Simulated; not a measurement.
# CsLiIr: the cost of one run

Program: an electronic-structure code. Level of theory: DFT PBE, scalar-relativistic, plane waves, PAW. These are calculated values, not measurements.

### 1 Starting point

Symmetry: P4/nmm, No. 129, tetragonal system. The conventional cell has a = 4.571 Å, b = 4.571 Å, c = 7.624 Å, α = 90.00°, β = 90.00°, γ = 90.00°. Cs (site symmetry -4m2) is surrounded by 4 Ir at 2.83 Å and 4 Cs at 3.23 Å. Around Li (site symmetry 4mm) lie 5 Ir at 3.35 to 3.36 Å and 4 Cs at 3.46 Å. Ir (site symmetry 4mm) has 4 Cs at 2.83 Å as nearest neighbours.

Structure file:

```xyz
6
Lattice="4.5715 0.0000 0.0000 0.0000 4.5715 0.0000 0.0000 0.0000 7.6238" Properties=species:S:1:pos:R:3 pbc="T T T"
Cs    0.0000    0.0000    0.0000
Cs    2.2857    2.2857    0.0000
Li    2.2857    0.0000    5.0241
Li    0.0000    2.2857    2.5997
Ir    2.2857    0.0000    1.6696
Ir    0.0000    2.2857    5.9542
```

(A quick probe on a coarse mesh, which set the mesh and smearing, is not shown.)

### 3 Rough relaxation on the coarse mesh

Contents of input.yaml:

```yaml
crystal:
  lattice:
    - [4.5714802579, 0.0, 0.0]
    - [0.0, 4.5714802579, 0.0]
    - [0.0, 0.0, 7.6237680165]
  atoms:
    - { symbol: Cs, position: [0.0, 0.0, 0.0] }
    - { symbol: Cs, position: [0.5, 0.5, 0.0] }
    - { symbol: Li, position: [0.5, 0.0, 0.659] }
    - { symbol: Li, position: [0.0, 0.5, 0.341] }
    - { symbol: Ir, position: [0.5, 0.0, 0.219] }
    - { symbol: Ir, position: [0.0, 0.5, 0.781] }
basis:
  ecutwfc: 420
kpoints:
  mp_grid: { grid: [4, 4, 2] }
hamiltonian:
  xc: pbe
scf:
  occupations: { method: gaussian, width: 0.1 }
  lower_state_search: "off"
output:
  forces: true
  stress: true
  eigenvalues: true
relax:
  adjacent_minimum: "off"
  f_tol: 0.04
  max_steps: 70
  cell: { stress_tol: 0.4 }
```

On the command line:

```bash
$ dft run input.yaml --threads 1 --pin off --max-ram 2560MiB --backend cpu --events-out ev --progress --plain --runs-dir out
```

Q: Estimate wall time and peak memory on 1 thread of Arm Neoverse V1, shared host.

About 42 s, with a peak of 0.45 GiB.
